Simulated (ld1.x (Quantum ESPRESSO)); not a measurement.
# Tellurium: generating and testing a TM potential

Task: generate the file, and judge it by its errors in other configurations, its logarithmic derivatives, its ghosts and its cutoff.

Method: ld1.x (Quantum ESPRESSO) 7.5, PBE, scalar-relativistic.

**1. The design**

The settings as typed:

| Quantity | Value |
| --- | --- |
| element | tellurium (Te, Z = 52) |
| type | norm-conserving Troullier–Martins (Kleinman–Bylander form) |
| frozen core | [Kr] |
| valence charge | 16 |
| reference configuration | 4d10 5s2 5p1 (charge +3) |
| partial waves | 5s (bound): rc 1.90 bohr; 5p (bound): rc 1.85 bohr; 4d (bound): rc 1.10 bohr |
| local potential | the d channel |
| core correction | not asked for |

**2. Generation**

Te.in

```
 &input
   title='Te', zed=52., rel=1, dft='PBE', iswitch=3,
   config='[Kr] 4d10 5s2 5p1',
   nld=3, rlderiv=2.05, eminld=-7.0, emaxld=5.0, deld=0.02
 /
 &inputp
   pseudotype=2, tm=.true., lloc=2,
   nlcc=.false.,
   file_pseudopw='Te.UPF', file_wfcaegen='ae.wfc', file_wfcncgen='nc.wfc', file_beta='beta', file_chi='chi'
 /
3
5S  1  0   2.00   0.00  1.90  1.90  0.0
5P  2  1   1.00   0.00  1.85  1.85  0.0
4D  3  2  10.00   0.00  1.10  1.10  0.0
 &test
   configts(1)='4d10 5s2 5p1'
 /
```

Run with:

```bash
$ ld1.x < Te.in > Te.out
```

The output, Te.out (without the banner and most projector matrices):

```text
     Program LD1 v.7.5
     --------------------------- All-electron run ----------------------------

     Te
     scalar relativistic calculation

     atomic number is 52.00
     dft =PBE   lsd =0 sic =0 latt =0  beta=0.20 tr2=1.0E-14
     Exchange-correlation= PBE
                           (   1   4   3   4   0   0   0)
     mesh =1245 r(mesh) =  99.36066 a.u. xmin = -7.00 dx = 0.01250
     1 Ry =  13.60569312 eV, c = 137.03599908

     n l     nl                  e(Ry)          e(Ha)          e(eV)
     1 0     1S 1( 2.00)     -2327.0268     -1163.5134    -31660.8121
     2 0     2S 1( 2.00)      -358.7905      -179.3953     -4881.5935
     2 1     2P 1( 6.00)      -322.3116      -161.1558     -4385.2730
     3 0     3S 1( 2.00)       -73.2317       -36.6159      -996.3687
     3 1     3P 1( 6.00)       -61.3747       -30.6873      -835.0449
     4 0     4S 1( 2.00)       -14.3521        -7.1761      -195.2709
     4 1     4P 1( 6.00)       -10.6765        -5.3382      -145.2606
     3 2     3D 1(10.00)       -43.4514       -21.7257      -591.1868
     4 2     4D 1(10.00)        -5.3168        -2.6584       -72.3387
     5 0     5S 1( 2.00)        -3.1378        -1.5689       -42.6922
     5 1     5P 1( 1.00)        -2.3230        -1.1615       -31.6067

     final scf error:  5.0E-15 reached in  25 iterations

     Etot =  -13584.960316 Ry,   -6792.480158 Ha, -184832.801151 eV

     Ekin =   14234.277832 Ry,    7117.138916 Ha,  193667.216007 eV
     Encl =  -32752.283755 Ry,  -16376.141877 Ha, -445617.521847 eV
     Eh   =    5282.291283 Ry,    2641.145642 Ha,   71869.234183 eV
     Exc  =    -349.245676 Ry,    -174.622838 Ha,   -4751.729494 eV

     normalization and overlap integrals

     s(1S/1S) =  1.000000  <r> =   0.0278  <r2> =    0.0010  r(max) =   0.0178
     s(2S/2S) =  1.000000  <r> =   0.1198  <r2> =    0.0169  r(max) =   0.1014
     s(2P/2P) =  1.000000  <r> =   0.1048  <r2> =    0.0134  r(max) =   0.0810
     s(3S/3S) =  1.000000  <r> =   0.3221  <r2> =    0.1186  r(max) =   0.2934
     s(3P/3P) =  1.000000  <r> =   0.3202  <r2> =    0.1189  r(max) =   0.2861
     s(4S/4S) =  1.000000  <r> =   0.7643  <r2> =    0.6600  r(max) =   0.7038
     s(4P/4P) =  1.000000  <r> =   0.8202  <r2> =    0.7669  r(max) =   0.7399
     s(3D/3D) =  1.000000  <r> =   0.2968  <r2> =    0.1043  r(max) =   0.2372
     s(4D/4D) =  1.000000  <r> =   0.9644  <r2> =    1.0894  r(max) =   0.8076
     s(5S/5S) =  1.000000  <r> =   1.9203  <r2> =    4.1322  r(max) =   1.7311
     s(5P/5P) =  1.000000  <r> =   2.2304  <r2> =    5.5916  r(max) =   1.9863

     ------------------------ End of All-electron run ------------------------

     --------------------- Generating NC pseudopotential ---------------------

      Generating local pot.: lloc=2, matching radius rcloc =   1.1000

      Wfc   5S  rcut= 1.913  Using Troullier-Martins method

      Wfc   5P  rcut= 1.866  Using Troullier-Martins method

     ------------------- End of pseudopotential generation -------------------

     [... the all-electron block is printed once more ...]


     Computing logarithmic derivative in   2.04936
     Computing logarithmic derivative in   2.04936
     Computing the partial wave expansion
     R is outside the sphere for l=    0 j= 0.00
     R is outside the sphere for l=    1 j= 0.00
       no projector for channel:   2

     ---------------------- Testing the pseudopotential ----------------------

     Te
     scalar relativistic calculation

     atomic number is 52.00   valence charge is 16.00
     dft =PBE   lsd =0 sic =0 latt =0  beta=0.20 tr2=1.0E-14
     mesh =1245 r(mesh) =  99.36066 xmin = -7.00 dx = 0.01250

     n l     nl             e AE (Ry)        e PS (Ry)    De AE-PS (Ry)
     3 2     4D   1(10.00)       -5.31680       -5.31685        0.00005
     1 0     5S   1( 2.00)       -3.13782       -3.13783        0.00001
     2 1     5P   1( 1.00)       -2.32305       -2.32305        0.00000

     eps = 8.4E-15  iter = 29

     Etot =  -13584.960316 Ry,   -6792.480158 Ha, -184832.801151 eV
     Etotps =  -184.935083 Ry,     -92.467542 Ha,   -2516.169988 eV

     Ekin =     128.607798 Ry,      64.303899 Ha,    1749.798234 eV
     Encl =    -428.008468 Ry,    -214.004234 Ha,   -5823.351875 eV
     Ehrt =     128.601754 Ry,      64.300877 Ha,    1749.716005 eV
     Ecxc =     -18.162898 Ry,      -9.081449 Ha,    -247.118820 eV
     Epseu=       4.026731 Ry,       2.013366 Ha,      54.786469 eV

     ---------------------- End of pseudopotential test ----------------------
```

It took 1.3 s on 1 thread of Neoverse-V2, shared host. This counts the later configuration tests of the new file too.

Partial waves on a coarse radial grid (AE all-electron, PS pseudo):

```
r (bohr)    5s AE   5s PS
   0.095  -0.1751  0.0171
   0.190   0.2198  0.0353
   0.285   0.2399  0.0557
   0.380  -0.0401  0.0795
   0.475  -0.3081  0.1081
   0.570  -0.4340  0.1431
   0.665  -0.4136  0.1860
   0.760  -0.2903  0.2380
   0.855  -0.1123  0.3001
   0.950   0.0824  0.3719
   1.045   0.2692  0.4518
   1.140   0.4342  0.5362
   1.235   0.5711  0.6201
   1.330   0.6781  0.6973
   1.425   0.7565  0.7619
   1.520   0.8091  0.8098
   1.615   0.8392  0.8390
   1.710   0.8504  0.8503
   1.805   0.8458  0.8458
   1.900   0.8288  0.8288
   1.995   0.8021  0.8021
   2.090   0.7681  0.7681
   2.185   0.7288  0.7288
   2.280   0.6862  0.6862
   2.375   0.6416  0.6416
   2.470   0.5963  0.5963
```

**3. Transferability test**

Te.test.in

```
 &input
   title='Te', zed=52., rel=1, dft='PBE', iswitch=2,
   config='[Kr] 4d10 5s2 5p1'
 /
 &test
   file_pseudo='Te.UPF', nconf=8,
   configts(1)='4d10 5s2 5p1',
   configts(2)='4d10 5s2 5p4',
   configts(3)='4d10 5s2 5p3',
   configts(4)='4d10 5s2 5p2',
   configts(5)='4d10 5s2 5p4.3',
   configts(6)='4d10 5s0 5p6',
   configts(7)='4d9 5s2 5p4',
   configts(8)='4d10 5s2 5p0'
 /
```

Run with:

```bash
$ ld1.x < Te.test.in > Te.test.out
```

Te.test.out, the pseudopotential blocks:

```text
     ---------------------- Testing the pseudopotential ----------------------

     Te
     scalar relativistic calculation

     atomic number is 52.00   valence charge is 16.00
     dft =PBE   lsd =0 sic =0 latt =0  beta=0.20 tr2=1.0E-14
     mesh =1245 r(mesh) =  99.36066 xmin = -7.00 dx = 0.01250

     n l     nl             e AE (Ry)        e PS (Ry)    De AE-PS (Ry)
     3 2     4D   1(10.00)       -5.31680       -5.31685        0.00005
     1 0     5S   1( 2.00)       -3.13782       -3.13783        0.00001
     2 1     5P   1( 1.00)       -2.32305       -2.32305        0.00000

     eps = 8.6E-15  iter = 28

     Etot =  -13584.960316 Ry,   -6792.480158 Ha, -184832.801151 eV
     Etotps =  -184.935083 Ry,     -92.467542 Ha,   -2516.169988 eV

     Ekin =     128.607798 Ry,      64.303899 Ha,    1749.798235 eV
     Encl =    -428.008468 Ry,    -214.004234 Ha,   -5823.351875 eV
     Ehrt =     128.601754 Ry,      64.300877 Ha,    1749.716004 eV
     Ecxc =     -18.162898 Ry,      -9.081449 Ha,    -247.118820 eV
     Epseu=       4.026731 Ry,       2.013366 Ha,      54.786469 eV

     ---------------------- End of pseudopotential test ----------------------

     ---------------------- Testing the pseudopotential ----------------------

     Te
     scalar relativistic calculation

     atomic number is 52.00   valence charge is 16.00
     dft =PBE   lsd =0 sic =0 latt =0  beta=0.20 tr2=1.0E-14
     mesh =1245 r(mesh) =  99.36066 xmin = -7.00 dx = 0.01250

     n l     nl             e AE (Ry)        e PS (Ry)    De AE-PS (Ry)
     3 2     4D   1(10.00)       -3.06146       -3.07804        0.01658  !
     1 0     5S   1( 2.00)       -1.11044       -1.11240        0.00196
     2 1     5P   1( 4.00)       -0.43754       -0.43849        0.00094

     eps = 8.6E-15  iter = 29

     Etot =  -13588.969734 Ry,   -6794.484867 Ha, -184887.352059 eV
     Etotps =  -188.948677 Ry,     -94.474339 Ha,   -2570.777718 eV
     dEtot_ae =      -4.009418 Ry
     dEtot_ps =      -4.013594 Ry,   Delta E=       0.004176 Ry

     Ekin =     129.638693 Ry,      64.819347 Ha,    1763.824277 eV
     Encl =    -463.740284 Ry,    -231.870142 Ha,   -6309.507996 eV
     Ehrt =     160.166697 Ry,      80.083349 Ha,    2179.178934 eV
     Ecxc =     -19.888481 Ry,      -9.944241 Ha,    -270.596572 eV
     Epseu=       4.874698 Ry,       2.437349 Ha,      66.323640 eV

     ---------------------- End of pseudopotential test ----------------------

     ---------------------- Testing the pseudopotential ----------------------

     Te
     scalar relativistic calculation

     atomic number is 52.00   valence charge is 16.00
     dft =PBE   lsd =0 sic =0 latt =0  beta=0.20 tr2=1.0E-14
     mesh =1245 r(mesh) =  99.36066 xmin = -7.00 dx = 0.01250

     n l     nl             e AE (Ry)        e PS (Ry)    De AE-PS (Ry)
     3 2     4D   1(10.00)       -3.72467       -3.73868        0.01401  !
     1 0     5S   1( 2.00)       -1.72300       -1.72510        0.00210
     2 1     5P   1( 3.00)       -1.00564       -1.00695        0.00130

     eps = 8.8E-15  iter = 33

     Etot =  -13588.254684 Ry,   -6794.127342 Ha, -184877.623306 eV
     Etotps =  -188.232294 Ry,     -94.116147 Ha,   -2561.030825 eV
     dEtot_ae =      -3.294368 Ry
     dEtot_ps =      -3.297211 Ry,   Delta E=       0.002843 Ry

     Ekin =     129.385585 Ry,      64.692793 Ha,    1760.380568 eV
     Encl =    -453.187375 Ry,    -226.593687 Ha,   -6165.928350 eV
     Ehrt =     150.190158 Ry,      75.095079 Ha,    2043.441196 eV
     Ecxc =     -19.370984 Ry,      -9.685492 Ha,    -263.555660 eV
     Epseu=       4.750322 Ry,       2.375161 Ha,      64.631421 eV

     ---------------------- End of pseudopotential test ----------------------

     ---------------------- Testing the pseudopotential ----------------------

     Te
     scalar relativistic calculation

     atomic number is 52.00   valence charge is 16.00
     dft =PBE   lsd =0 sic =0 latt =0  beta=0.20 tr2=1.0E-14
     mesh =1245 r(mesh) =  99.36066 xmin = -7.00 dx = 0.01250

     n l     nl             e AE (Ry)        e PS (Ry)    De AE-PS (Ry)
     3 2     4D   1(10.00)       -4.48250       -4.49115        0.00865  !
     1 0     5S   1( 2.00)       -2.40445       -2.40604        0.00159
     2 1     5P   1( 2.00)       -1.63930       -1.64045        0.00115

     eps = 1.9E-15  iter = 29

     Etot =  -13586.937253 Ry,   -6793.468626 Ha, -184859.698745 eV
     Etotps =  -186.913236 Ry,     -93.456618 Ha,   -2543.084124 eV
     dEtot_ae =      -1.976937 Ry
     dEtot_ps =      -1.978153 Ry,   Delta E=       0.001216 Ry

     Ekin =     129.033522 Ry,      64.516761 Ha,    1755.590508 eV
     Encl =    -441.177215 Ry,    -220.588608 Ha,   -6002.521803 eV
     Ehrt =     139.540157 Ry,      69.770078 Ha,    1898.540554 eV
     Ecxc =     -18.785436 Ry,      -9.392718 Ha,    -255.588874 eV
     Epseu=       4.475736 Ry,       2.237868 Ha,      60.895491 eV

     ---------------------- End of pseudopotential test ----------------------

     ---------------------- Testing the pseudopotential ----------------------

     Te
     scalar relativistic calculation

     atomic number is 52.00   valence charge is 16.00
     dft =PBE   lsd =0 sic =0 latt =0  beta=0.20 tr2=1.0E-14
     mesh =1245 r(mesh) =  99.36066 xmin = -7.00 dx = 0.01250

     n l     nl             e AE (Ry)        e PS (Ry)    De AE-PS (Ry)
     3 2     4D   1(10.00)       -2.88558       -2.90245        0.01687  !
     1 0     5S   1( 2.00)       -0.94445       -0.94627        0.00183
     2 1     5P   1( 4.30)       -0.28375       -0.28452        0.00077

     eps = 4.7E-15  iter = 27

     Etot =  -13589.077671 Ry,   -6794.538835 Ha, -184888.820609 eV
     Etotps =  -189.056903 Ry,     -94.528452 Ha,   -2572.250208 eV
     dEtot_ae =      -4.117354 Ry
     dEtot_ps =      -4.121820 Ry,   Delta E=       0.004466 Ry

     Ekin =     129.690675 Ry,      64.845338 Ha,    1764.531528 eV
     Encl =    -466.546543 Ry,    -233.273272 Ha,   -6347.689098 eV
     Ehrt =     162.935487 Ry,      81.467743 Ha,    2216.850232 eV
     Ecxc =     -20.023915 Ry,     -10.011958 Ha,    -272.439248 eV
     Epseu=       4.887394 Ry,       2.443697 Ha,      66.496378 eV

     ---------------------- End of pseudopotential test ----------------------

     ---------------------- Testing the pseudopotential ----------------------

     Te
     scalar relativistic calculation

     atomic number is 52.00   valence charge is 16.00
     dft =PBE   lsd =0 sic =0 latt =0  beta=0.20 tr2=1.0E-14
     mesh =1245 r(mesh) =  99.36066 xmin = -7.00 dx = 0.01250

     n l     nl             e AE (Ry)        e PS (Ry)    De AE-PS (Ry)
     3 2     4D   1(10.00)       -3.25492       -3.27351        0.01859  !
     1 0     5S   1( 0.00)       -1.21726       -1.21876        0.00150
     2 1     5P   1( 6.00)       -0.51619       -0.51686        0.00067

     eps = 7.5E-15  iter = 13

     Etot =  -13587.595200 Ry,   -6793.797600 Ha, -184868.650577 eV
     Etotps =  -187.572237 Ry,     -93.786118 Ha,   -2552.050289 eV
     dEtot_ae =      -2.634884 Ry
     dEtot_ps =      -2.637153 Ry,   Delta E=       0.002269 Ry

     Ekin =     130.981896 Ry,      65.490948 Ha,    1782.099481 eV
     Encl =    -460.545927 Ry,    -230.272964 Ha,   -6266.046558 eV
     Ehrt =     157.644931 Ry,      78.822465 Ha,    2144.868549 eV
     Ecxc =     -19.688703 Ry,      -9.844351 Ha,    -267.878444 eV
     Epseu=       4.035567 Ry,       2.017783 Ha,      54.906684 eV

     ---------------------- End of pseudopotential test ----------------------

     ---------------------- Testing the pseudopotential ----------------------

     Te
     scalar relativistic calculation

     atomic number is 52.00   valence charge is 16.00
     dft =PBE   lsd =0 sic =0 latt =0  beta=0.20 tr2=1.0E-14
     mesh =1245 r(mesh) =  99.36066 xmin = -7.00 dx = 0.01250

     n l     nl             e AE (Ry)        e PS (Ry)    De AE-PS (Ry)
     3 2     4D   1( 9.00)       -4.20658       -4.26370        0.05712  !
     1 0     5S   1( 2.00)       -1.88482       -1.88455       -0.00027
     2 1     5P   1( 4.00)       -1.11336       -1.10995       -0.00341

     eps = 1.7E-15  iter = 24

     Etot =  -13585.349634 Ry,   -6792.674817 Ha, -184838.098092 eV
     Etotps =  -185.290694 Ry,     -92.645347 Ha,   -2521.008326 eV
     dEtot_ae =      -0.389318 Ry
     dEtot_ps =      -0.355611 Ry,   Delta E=      -0.033707 Ry

     Ekin =     122.573447 Ry,      61.286723 Ha,    1667.696702 eV
     Encl =    -439.869014 Ry,    -219.934507 Ha,   -5984.722815 eV
     Ehrt =     144.300804 Ry,      72.150402 Ha,    1963.312450 eV
     Ecxc =     -18.622539 Ry,      -9.311269 Ha,    -253.372544 eV
     Epseu=       6.326608 Ry,       3.163304 Ha,      86.077881 eV

     ---------------------- End of pseudopotential test ----------------------

     ---------------------- Testing the pseudopotential ----------------------

     Te
     scalar relativistic calculation

     atomic number is 52.00   valence charge is 16.00
     dft =PBE   lsd =0 sic =0 latt =0  beta=0.20 tr2=1.0E-14
     mesh =1245 r(mesh) =  99.36066 xmin = -7.00 dx = 0.01250

     n l     nl             e AE (Ry)        e PS (Ry)    De AE-PS (Ry)
     3 2     4D   1(10.00)       -6.21646       -6.20406       -0.01240  !
     1 0     5S   1( 2.00)       -3.91293       -3.90932       -0.00361
     2 1     5P   1( 0.00)       -3.04765       -3.04441       -0.00324

     eps = 8.0E-15  iter = 23

     Etot =  -13582.278844 Ry,   -6791.139422 Ha, -184796.317860 eV
     Etotps =  -182.254274 Ry,     -91.127137 Ha,   -2479.695721 eV
     dEtot_ae =       2.681472 Ry
     dEtot_ps =       2.680809 Ry,   Delta E=       0.000663 Ry

     Ekin =     128.133812 Ry,      64.066906 Ha,    1743.349329 eV
     Encl =    -413.869388 Ry,    -206.934694 Ha,   -5630.979886 eV
     Ehrt =     117.628357 Ry,      58.814179 Ha,    1600.415334 eV
     Ecxc =     -17.528673 Ry,      -8.764337 Ha,    -238.489746 eV
     Epseu=       3.381617 Ry,       1.690809 Ha,      46.009248 eV

     ---------------------- End of pseudopotential test ----------------------
```

The tests as a table, with energies relative to 4d10 5s2 5p1.

```tsv
valence configuration	charge	ΔE all-electron (eV)	error AE − PS (meV)
4d10 5s2 5p4	0	-54.551	+57
4d10 5s2 5p3	+1	-44.822	+39
4d10 5s2 5p2	+2	-26.898	+17
4d10 5s2 5p4.3	-0.3	-56.019	+61
4d10 5s0 5p6	0	-35.849	+31
4d9 5s2 5p4	+1	-5.297	-459
4d10 5s2 5p0	+4	36.483	+9.0
```

**4. Scattering by logarithmic derivatives**

Taken from the files of the generation run. The phase is arctan(r·u′/u) with u = r·R, unwrapped, with energies in Ry. A pole is an energy at which the radial function vanishes at the test radius. The pseudo phase is shifted by a multiple of π to meet the all-electron one at the reference energy. Levels narrower than the energy grid can be missing from the poles. The last column is the largest difference on the grid between −1 and +1 Ry.

```tsv
channel	radius (bohr)	reference (Ry)	poles AE	poles PS	window around the reference with phases within 0.05 rad (Ry)	largest difference near zero (rad)
s	2.05	-3.14	-0.09	-0.40	below 0.7	0.054
p	2.05	-2.32	1.80	1.49	below 3.4	0.013
d	2.05	-5.32	-5.13, 4.99	-5.13, 4.96	the whole range	0.007
```

Phases (rad) along the scan:

```csv
E (Ry),s AE,s PS,d AE,d PS
-7.00,1.270,1.266,1.312,1.312
-6.48,1.236,1.231,1.274,1.274
-5.96,1.188,1.183,1.174,1.174
-5.44,1.117,1.111,-0.562,-0.564
-4.92,1.002,0.995,-1.668,-1.668
-4.40,0.785,0.776,-1.762,-1.762
-3.88,0.315,0.307,-1.812,-1.812
-3.36,-0.466,-0.467,-1.856,-1.856
-2.84,-1.005,-1.006,-1.904,-1.904
-2.32,-1.254,-1.258,-1.965,-1.965
-1.80,-1.384,-1.392,-2.050,-2.051
-1.28,-1.464,-1.476,-2.185,-2.186
-0.76,-1.519,-1.536,-2.422,-2.425
-0.24,-1.560,-1.585,-2.873,-2.878
0.28,-1.594,-1.630,-3.528,-3.535
0.80,-1.624,-1.678,-4.019,-4.024
1.32,-1.651,-1.739,-4.280,-4.283
1.84,-1.678,-1.841,-4.424,-4.426
2.36,-1.706,-2.102,-4.514,-4.516
2.88,-1.737,-3.371,-4.575,-4.577
3.40,-1.774,-4.344,-4.621,-4.622
3.92,-1.819,-4.549,-4.656,-4.658
4.44,-1.879,-4.635,-4.686,-4.687
4.96,-1.967,-4.687,-4.711,-4.713
```

**5. Cutoff and ghost test in a Bessel basis**

This step uses the generator's waves and projectors in a separate script. Basis: spherical Bessel functions vanishing at 20 bohr, q² up to the cutoff; potential fixed at the reference.

All-electron valence levels (Ry): 5s -3.1378, 5p -2.3230, 4d -5.3168. The lowest levels of each channel (Ry) by cutoff; the last column sums, over occupied levels, occupation times the distance from the level at 400 Ry. A positive value at high cutoff is not a bound level.

```csv
cutoff (Ry),s #1,s #2,p #1,p #2,d #1,f #1,Σ f·Δε (mRy)
8,-3.9466,-2.9692,-2.3052,-0.9854,-2.0482,-0.7503,33041.9
15,-9.6732,-3.1232,-2.3205,-0.9879,-2.7519,-0.7744,25681.3
21,-14.4295,-3.1278,-2.3288,-1.5465,-3.4313,-0.7825,18881.6
35,-18.4440,-3.1370,-5.9448,-2.3227,-4.4295,-0.7950,8875.1
50,-19.5191,-3.1375,-7.4478,-2.3229,-5.0310,-0.8002,2858.9
60,-19.6515,-3.1377,-7.8052,-2.3230,-5.1793,-0.8018,1375.4
90,-19.7149,-3.1378,-8.0936,-2.3230,-5.3081,-0.8033,87.4
120,-19.7156,-3.1378,-8.1088,-2.3230,-5.3165,-0.8035,3.5
160,-19.7175,-3.1378,-8.1092,-2.3230,-5.3167,-0.8035,1.6
180,-19.7178,-3.1378,-8.1095,-2.3230,-5.3168,-0.8035,0.9
230,-19.7179,-3.1378,-8.1098,-2.3230,-5.3168,-0.8035,0.1
400,-19.7179,-3.1378,-8.1098,-2.3230,-5.3168,-0.8035,0.0
```

The sum stays within 10 mRy from 120 Ry and within 1 mRy from 180 Ry. The sum leaves out empty levels, which can need more. Ghost test: ghost states, bound below the all-electron valence or empty levels of the same l: s at -268.3 eV, p at -110.3 eV.

**6. Summary of results**

```
                                                quantity                             value
               cutoffs for 10 and 1 mRy, occupied levels                 120 Ry and 180 Ry
                                            bound ghosts  s at -268.28 eV, p at -110.34 eV
                            largest test error (AE − PS)         -459 meV, for 4d9 5s2 5p4
largest phase difference near zero energy, channels read                         0.054 rad
```

It has a bound ghost (s, p), a state that the atom doesn't have, and that rules the file out. By total energies transferability is poor: the largest error is 459 meV on 5.3 eV, for 4d9 5s2 5p4. The potential is hard: the looser tolerance needs 120 Ry. The slowest occupied level is 4d: taken alone it needs 120 Ry to come within 1 mRy, against 35 Ry for 5s. Near zero energy the largest phase difference among the channels read is 0.05 rad, in the s channel. All of this concerns the isolated atom, not yet a solid.
